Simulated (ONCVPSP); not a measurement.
**Mn: generating and testing an ONCV potential**

Aim: build the potential from the settings below, then test how well it stands in for the atom: other configurations, scattering, ghost states and the plane-wave cutoff that it needs.

Method: ONCVPSP 4.0.1.1 (patched build), PBEsol, scalar-relativistic.

## 1. Settings

Typed settings, in words:

```json
{
  "element": "manganese (Mn, Z = 25)",
  "type": "optimised norm-conserving Vanderbilt (ONCV)",
  "frozen core": "[Ne]",
  "valence charge": "15",
  "reference configuration": "3s2 3p6 3d5 4s2",
  "partial waves": "3s+4s: rc 1.70 bohr, ncon 4, nbas 9, qcut 9.3 1/bohr, 2 projectors; 3p: rc 1.40 bohr, ncon 3, nbas 8, qcut 9.9 1/bohr, 2 projectors, debl 3.6 Ha; 3d: rc 1.05 bohr, ncon 3, nbas 7, qcut 14 1/bohr, 3 projectors, debl 1.3 Ha",
  "local potential": "polynomial inside 0.95 bohr (lpopt 5, dvloc0 0 Ha)",
  "core correction": "not asked for"
}
```

The nodes and maxima of the atom's own shells, from an earlier all-electron run, set the scale for the radii.

All-electron outer shells of the reference configuration (PBEsol, scalar-relativistic, ld1.x):

```json
{"shell": "2p", "level (eV)": "-629.76", "outermost node (bohr)": "–", "outermost maximum (bohr)": "0.19"}
{"shell": "3s", "level (eV)": "-85.64", "outermost node (bohr)": "0.34", "outermost maximum (bohr)": "0.74"}
{"shell": "3p", "level (eV)": "-54.48", "outermost node (bohr)": "0.31", "outermost maximum (bohr)": "0.75"}
{"shell": "3d", "level (eV)": "-6.79", "outermost node (bohr)": "–", "outermost maximum (bohr)": "0.76"}
{"shell": "4s", "level (eV)": "-5.12", "outermost node (bohr)": "1.05", "outermost maximum (bohr)": "2.51"}
{"shell": "4p", "level (eV)": "-1.35", "outermost node (bohr)": "1.16", "outermost maximum (bohr)": "3.38"}
```

## 2. Generation

The input, Mn.dat:

```
# ATOM AND REFERENCE CONFIGURATION
# atsym  z   nc   nv     iexc    psfile
  Mn 25.00    3    4  -116133      upf
#
#   n    l    f
    1    0    2.00
    2    0    2.00
    2    1    6.00
    3    0    2.00
    3    1    6.00
    3    2    5.00
    4    0    2.00
#
# PSEUDOPOTENTIAL AND OPTIMIZATION
# lmax
    2
#
#   l,   rc,      ep,       ncon, nbas, qcut
    0    1.70    0.00    4    9    9.30
    1    1.40    0.00    3    8    9.90
    2    1.05    0.00    3    7   14.00
#
# LOCAL POTENTIAL
# lloc, lpopt,  rc(5),   dvloc0
    4    5    0.95    0.00
#
# VANDERBILT-KLEINMAN-BYLANDER PROJECTORs
# l, nproj, debl
    0    2    1.80
    1    2    3.60
    2    3    1.30
#
# MODEL CORE CHARGE
# icmod, fcfact, rcfact
    0    0.00    0.00
#
# LOG DERIVATIVE ANALYSIS
# epsh1, epsh2, depsh
   -5.00    5.00    0.04
#
# OUTPUT GRID
# rlmax, drl
    6.00    0.01
#
# TEST CONFIGURATIONS
# ncnf
    4
# nvcnf
#   n    l    f
    4
    3    0    2.00
    3    1    6.00
    3    2    5.00
    4    0    1.00
#
    4
    3    0    2.00
    3    1    6.00
    3    2    5.00
    4    0    0.00
#
    4
    3    0    2.00
    3    1    6.00
    3    2    4.00
    4    0    0.00
#
    4
    3    0    2.00
    3    1    6.00
    3    2    5.00
    4    0    1.50
#
```

Launch:

```console
oncvpsp.x < Mn.dat > Mn.out
```

Output in Mn.out (without the consistency checks and plot data):

```text
ONCVPSP  (Optimized Norm-Conservinng Vanderbilt PSeudopotential)
scalar-relativistic version 4.0.1.1, modified

#   n    l    f        energy (Ha)
    1    0    2.00    -2.3602738E+02
    2    0    2.00    -2.7308692E+01
    2    1    6.00    -2.3143214E+01
    3    0    2.00    -3.1473679E+00
    3    1    6.00    -2.0021958E+00
    3    2    5.00    -2.4968332E-01
    4    0    2.00    -1.8833920E-01

Reference configufation results
  iterations    29
  all-electron total energy (Ha)   -1.15716478D+03

Begin loop to  construct optimized pseudo wave functions
and semi-local pseudopoentials for all angular momenta

Calculating optimized projector #   1

 for l=   0

    Fraction of norm inside rc  0.983972
    Optimizing pswf for qcut=   9.31 a_B^-1,  ecut=  43.29 Ha
    Residual kinetic energy error=  2.17D-09 Ha

    Energy error per electron        Cutoff
         Ha          eV             Ha
         0.01000     0.27211        8.21
         0.00100     0.02721       18.21
         0.00010     0.00272       25.37
         0.00001     0.00027       30.57

Calculating optimized projector #   2

 for l=   0

    Fraction of norm inside rc  0.086622
    Optimizing pswf for qcut=   9.31 a_B^-1,  ecut=  43.29 Ha
    Residual kinetic energy error=  5.81D-09 Ha

    Energy error per electron        Cutoff
         Ha          eV             Ha
         0.01000     0.27211        6.17
         0.00100     0.02721       15.42
         0.00010     0.00272       24.89
         0.00001     0.00027       30.98

   Wellstate for l =  1  n =  5
     eigenvalue =   1.5978
     asymptotic potential =   2.0978
     half-point radius =  3.4073

Calculating optimized projector #   1

 for l=   1

    Fraction of norm inside rc  0.901380
    Optimizing pswf for qcut=   9.90 a_B^-1,  ecut=  49.01 Ha
    Residual kinetic energy error=  4.74D-08 Ha

    Energy error per electron        Cutoff
         Ha          eV             Ha
         0.01000     0.27211       23.23
         0.00100     0.02721       29.86
         0.00010     0.00272       35.80
         0.00001     0.00027       40.70

Calculating optimized projector #   2

 for l=   1

    Fraction of norm inside rc  0.070553
    Optimizing pswf for qcut=   9.90 a_B^-1,  ecut=  49.01 Ha
    Residual kinetic energy error=  1.95D-08 Ha

    Energy error per electron        Cutoff
         Ha          eV             Ha
         0.01000     0.27211       19.38
         0.00100     0.02721       26.79
         0.00010     0.00272       33.24
         0.00001     0.00027       38.62

   Wellstate for l =  2  n =  4
     eigenvalue =   1.0503
     asymptotic potential =   1.5503
     half-point radius =  2.9429

   Wellstate for l =  2  n =  5
     eigenvalue =   2.3503
     asymptotic potential =   2.8503
     half-point radius =  3.2504

Calculating optimized projector #   1

 for l=   2

    Fraction of norm inside rc  0.502262
    Optimizing pswf for qcut=  13.99 a_B^-1,  ecut=  97.87 Ha
    Residual kinetic energy error=  2.86D-06 Ha

    Energy error per electron        Cutoff
         Ha          eV             Ha
         0.01000     0.27211       60.97
         0.00100     0.02721       74.14
         0.00010     0.00272       84.39
         0.00001     0.00027       92.50

Calculating optimized projector #   2

 for l=   2

    Fraction of norm inside rc  0.123077
    Optimizing pswf for qcut=  13.99 a_B^-1,  ecut=  97.87 Ha
    Residual kinetic energy error=  2.06D-06 Ha

    Energy error per electron        Cutoff
         Ha          eV             Ha
         0.01000     0.27211       56.74
         0.00100     0.02721       71.81
         0.00010     0.00272       83.30
         0.00001     0.00027       92.01

Calculating optimized projector #   3

 for l=   2

    Fraction of norm inside rc  0.069499
    Optimizing pswf for qcut=  13.99 a_B^-1,  ecut=  97.87 Ha
    Residual kinetic energy error=  4.07D-06 Ha

    Energy error per electron        Cutoff
         Ha          eV             Ha
         0.01000     0.27211       57.65
         0.00100     0.02721       73.48
         0.00010     0.00272       85.51
         0.00001     0.00027       94.36

Construct Vanderbilt / Kleinmman-Bylander projectors

B matrix Hermiticity error, ll=   0
   1   2    2.4954E-04

  Orthonormal projector coefficients  1.0371E+01  1.7731E+00

B matrix Hermiticity error, ll=   1
   1   2   -3.6326E-04

  Orthonormal projector coefficients  4.6426E+00  6.7050E-01

B matrix Hermiticity error, ll=   2
   1   2    1.4278E-04
   1   3   -2.3879E-04
   2   3    7.1061E-05

  Orthonormal projector coefficients -1.5909E+01 -6.7910E+00 -1.3765E+00

Pseudoatom total energy -104.245198

Diagnostic tests using Vanderbilt-Kleinman-Bylander pseudopotentials
  1 or more projectors used as specified by nproj input data

   l    rcore       rmatch      e in        delta e   norm test  slope test

   0   1.7060722   1.7578722  -3.1473679   0.0000028   1.0001736   1.0001504
   0   1.7060722   1.7578722  -0.1883392   0.0000015   1.0000195   1.0000145

   1   1.4004385   1.4429588  -2.0021958  -0.0000016   1.0001260   1.0001349
   1   1.4004385   1.4429588   1.5978042   0.0000761   1.0002383   1.0002383

   2   1.0508990   1.0828065  -0.2496833  -0.0000218   1.0000870   0.9999992
   2   1.0508990   1.0828065   1.0503167  -0.0000262   1.0002470   1.0002470
   2   1.0508990   1.0828065   2.3503167  -0.0000088   1.0003294   1.0003294

 Testing for bound ghosts
   n   l    E NL Schr. Eq   E Basis Diag.   E Cutoff

   1   0       -3.147365       -3.147365    120.77
   2   0       -0.188338       -0.144487    120.77

   2   1       -2.002197       -2.002173    154.86

   3   2       -0.249705       -0.219631    311.36

 Testing for highly-localized positive-energy ghosts
       l    <radius>/rc     E Basis Diag.   E Cutoff

Test configuration 0

   n   l     f        eae           eps        diff
   1   0  2.0000 -236.02738122
   2   0  2.0000  -27.30869210
   2   1  6.0000  -23.14321383
   3   0  2.0000   -3.14736793   -3.14736512    2.81D-06
   3   1  6.0000   -2.00219575   -2.00219736   -1.60D-06
   3   2  5.0000   -0.24968332   -0.24970516   -2.18D-05
   4   0  2.0000   -0.18833920   -0.18833772    1.47D-06

    Total energies and differences
      AE_ref= -1.15716478D+03  AE_tst= -1.15716478D+03  dif=  0.00D+00
      PS_ref= -1.04245198D+02  PS_tst= -1.04245198D+02  dif=  6.25D-13
      PSP excitation error= -6.25D-13

Test configuration 1

   n   l     f        eae           eps        diff
   1   0  2.0000 -236.33228963
   2   0  2.0000  -27.60675663
   2   1  6.0000  -23.44185977
   3   0  2.0000   -3.44982443   -3.44954680    2.78D-04
   3   1  6.0000   -2.30512070   -2.30508349    3.72D-05
   3   2  5.0000   -0.54883277   -0.54898107   -1.48D-04
   4   0  1.0000   -0.43651714   -0.43647498    4.22D-05

    Total energies and differences
      AE_ref= -1.15716478D+03  AE_tst= -1.15685488D+03  dif=  3.10D-01
      PS_ref= -1.04245198D+02  PS_tst= -1.03935285D+02  dif=  3.10D-01
      PSP excitation error= -1.09D-05

Test configuration 2

   n   l     f        eae           eps        diff
   1   0  2.0000 -236.68849547
   2   0  2.0000  -27.95261735
   2   1  6.0000  -23.78859054
   3   0  2.0000   -3.80054274   -3.79999376    5.49D-04
   3   1  6.0000   -2.65597507   -2.65593379    4.13D-05
   3   2  5.0000   -0.89231028   -0.89268740   -3.77D-04

    Total energies and differences
      AE_ref= -1.15716478D+03  AE_tst= -1.15628482D+03  dif=  8.80D-01
      PS_ref= -1.04245198D+02  PS_tst= -1.03365260D+02  dif=  8.80D-01
      PSP excitation error=  2.30D-05

Test configuration 3

   n   l     f        eae           eps        diff
   1   0  2.0000 -237.38077616
   2   0  2.0000  -28.66941917
   2   1  6.0000  -24.50321923
   3   0  2.0000   -4.46683287   -4.47006786   -3.23D-03
   3   1  6.0000   -3.31251177   -3.31299804   -4.86D-04
   3   2  4.0000   -1.51270486   -1.51240589    2.99D-04

    Total energies and differences
      AE_ref= -1.15716478D+03  AE_tst= -1.15509120D+03  dif=  2.07D+00
      PS_ref= -1.04245198D+02  PS_tst= -1.02171452D+02  dif=  2.07D+00
      PSP excitation error= -1.65D-04

Test configuration 4

   n   l     f        eae           eps        diff
   1   0  2.0000 -236.17266989
   2   0  2.0000  -27.45099903
   2   1  6.0000  -23.28577416
   3   0  2.0000   -3.29178866   -3.29164985    1.39D-04
   3   1  6.0000   -2.14686763   -2.14684862    1.90D-05
   3   2  5.0000   -0.39286492   -0.39294079   -7.59D-05
   4   0  1.5000   -0.30868706   -0.30867020    1.69D-05

    Total energies and differences
      AE_ref= -1.15716478D+03  AE_tst= -1.15704091D+03  dif=  1.24D-01
      PS_ref= -1.04245198D+02  PS_tst= -1.04121316D+02  dif=  1.24D-01
      PSP excitation error= -8.10D-06
```

Wall time 5.2 s (1 thread of Neoverse-V1, shared host).

All-electron and pseudo partial waves u(r) = r·R(r), from the program's wave files:

| r (bohr) | 3s AE | 3s PS | 3p AE | 3p PS |
| --- | --- | --- | --- | --- |
| 0.085 | -0.0558 | 0.2037 | -0.4412 | 0.0406 |
| 0.170 | -0.6194 | 0.4003 | -0.5730 | 0.1551 |
| 0.255 | -0.4863 | 0.5831 | -0.2875 | 0.3247 |
| 0.340 | -0.0199 | 0.7452 | 0.1391 | 0.5226 |
| 0.425 | 0.4703 | 0.8804 | 0.5345 | 0.7198 |
| 0.510 | 0.8483 | 0.9839 | 0.8312 | 0.8907 |
| 0.595 | 1.0835 | 1.0522 | 1.0188 | 1.0175 |
| 0.680 | 1.1922 | 1.0842 | 1.1117 | 1.0918 |
| 0.765 | 1.2056 | 1.0811 | 1.1321 | 1.1142 |
| 0.850 | 1.1560 | 1.0469 | 1.1027 | 1.0923 |
| 0.935 | 1.0685 | 0.9870 | 1.0411 | 1.0372 |
| 1.020 | 0.9623 | 0.9083 | 0.9615 | 0.9610 |
| 1.105 | 0.8500 | 0.8181 | 0.8734 | 0.8738 |
| 1.190 | 0.7399 | 0.7231 | 0.7834 | 0.7838 |
| 1.275 | 0.6368 | 0.6290 | 0.6960 | 0.6961 |
| 1.360 | 0.5431 | 0.5400 | 0.6136 | 0.6135 |
| 1.445 | 0.4599 | 0.4589 | 0.5376 | 0.5375 |
| 1.530 | 0.3871 | 0.3869 | 0.4687 | 0.4687 |
| 1.615 | 0.3243 | 0.3243 | 0.4070 | 0.4070 |
| 1.700 | 0.2706 | 0.2705 | 0.3523 | 0.3522 |
| 1.785 | 0.2250 | 0.2250 | 0.3040 | 0.3040 |
| 1.870 | 0.1866 | 0.1865 | 0.2618 | 0.2618 |
| 1.955 | 0.1544 | 0.1543 | 0.2251 | 0.2250 |
| 2.040 | 0.1274 | 0.1274 | 0.1931 | 0.1931 |
| 2.125 | 0.1050 | 0.1050 | 0.1655 | 0.1655 |
| 2.210 | 0.0864 | 0.0864 | 0.1417 | 0.1416 |

## 3. Transferability, from the output's test configurations

Energies count from the reference configuration 3s2 3p6 3d5 4s2; the error is all-electron less pseudo.

```tsv
valence configuration	charge	ΔE all-electron (eV)	error AE − PS (meV)
3s2 3p6 3d5 4s1	+1	8.433	-0.3
3s2 3p6 3d5 4s0	+2	23.945	+0.6
3s2 3p6 3d4 4s0	+3	56.425	-4.5
3s2 3p6 3d5 4s1.5	+0.5	3.371	-0.2
```

## 4. Logarithmic derivatives

Taken from the files of the generation run. The phase is arctan(r·R′/R) of the radial function R, unwrapped, with energies in Ha. A pole is an energy at which the radial function vanishes at the test radius. The pseudo phase is shifted by a multiple of π to meet the all-electron one at the reference energy. Levels narrower than the energy grid can be missing from the poles. The last column is the largest difference on the grid between −0.5 and +0.5 Ha.

| channel | radius (bohr) | reference (Ha) | poles AE | poles PS | window around the reference with phases within 0.05 rad (Ha) | largest difference near zero (rad) |
| --- | --- | --- | --- | --- | --- | --- |
| s | 1.73 | -0.19 | -3.00, 4.40 | -3.00, 4.32 | the whole range | 0.000 |
| p | 1.42 | -2.00 | -1.29 | -1.29 | the whole range | 0.000 |
| d | 1.06 | -0.25 | 2.29 | 2.29 | the whole range | 0.000 |

Phases (rad) along the scan:

| E (Ha) | s AE | s PS | d AE | d PS |
| --- | --- | --- | --- | --- |
| -4.96 | 1.288 | 1.288 | 1.095 | 1.095 |
| -4.48 | 1.246 | 1.246 | 1.050 | 1.050 |
| -4.00 | 1.163 | 1.162 | 0.991 | 0.991 |
| -3.52 | 0.767 | 0.767 | 0.912 | 0.912 |
| -3.04 | -1.531 | -1.531 | 0.803 | 0.803 |
| -2.56 | -1.768 | -1.768 | 0.642 | 0.642 |
| -2.08 | -1.866 | -1.866 | 0.400 | 0.400 |
| -1.60 | -1.958 | -1.958 | 0.046 | 0.046 |
| -1.12 | -2.078 | -2.079 | -0.384 | -0.384 |
| -0.64 | -2.276 | -2.276 | -0.765 | -0.765 |
| -0.16 | -2.655 | -2.655 | -1.035 | -1.035 |
| 0.32 | -3.319 | -3.320 | -1.216 | -1.216 |
| 0.80 | -3.922 | -3.923 | -1.341 | -1.341 |
| 1.28 | -4.240 | -4.241 | -1.433 | -1.433 |
| 1.76 | -4.407 | -4.408 | -1.505 | -1.505 |
| 2.24 | -4.507 | -4.509 | -1.565 | -1.565 |
| 2.72 | -4.575 | -4.576 | -1.619 | -1.619 |
| 3.20 | -4.624 | -4.627 | -1.668 | -1.668 |
| 3.68 | -4.663 | -4.667 | -1.717 | -1.717 |
| 4.16 | -4.697 | -4.702 | -1.769 | -1.769 |
| 4.64 | -4.727 | -4.734 | -1.825 | -1.825 |

## 5. Convergence and ghost test

Read off the output, the cutoffs (Ha) at which the residual kinetic energy of the hardest occupied pseudo-wave falls to 1 and 0.1 mHa per electron: 74 Ha and 84 Ha.

The program's own ghost test: no bound ghost flagged; no localised positive-energy state flagged.

Cutoff (Ha) at which the first wave of each channel reaches a given error (Ha per electron):

| error | s | p | d |
| --- | --- | --- | --- |
| 1.0e-02 | 8.2 | 23.2 | 61.0 |
| 3.2e-03 | 9.8 | 26.7 | 67.6 |
| 1.0e-03 | 18.2 | 29.9 | 74.1 |
| 3.2e-04 | 22.2 | 33.0 | 79.3 |
| 1.0e-04 | 25.4 | 35.8 | 84.4 |
| 3.2e-05 | 28.3 | 38.3 | 88.5 |
| 1.0e-05 | 30.6 | 40.7 | 92.5 |

## 6. Results

```
                                                quantity                          value
  cutoffs for 1 and 0.1 mHa per electron, occupied waves                74 Ha and 84 Ha
                                            bound ghosts                     none found
                                          GHOST(+) flags             none at low energy
                            largest test error (AE − PS)  -4.5 meV, for 3s2 3p6 3d4 4s0
largest phase difference near zero energy, channels read                      0.000 rad
```

By total energies transferability is very good: the largest error is 4.5 meV on 56.4 eV, for 3s2 3p6 3d4 4s0. It counts as very hard, with 74 Ha needed at the looser tolerance. At the looser tolerance the 3d wave is the slowest; 3p needs 30 Ha. The program's ghost test flags no bound state. Near zero energy the phases of the channels with partial waves agree within 0.001 rad.
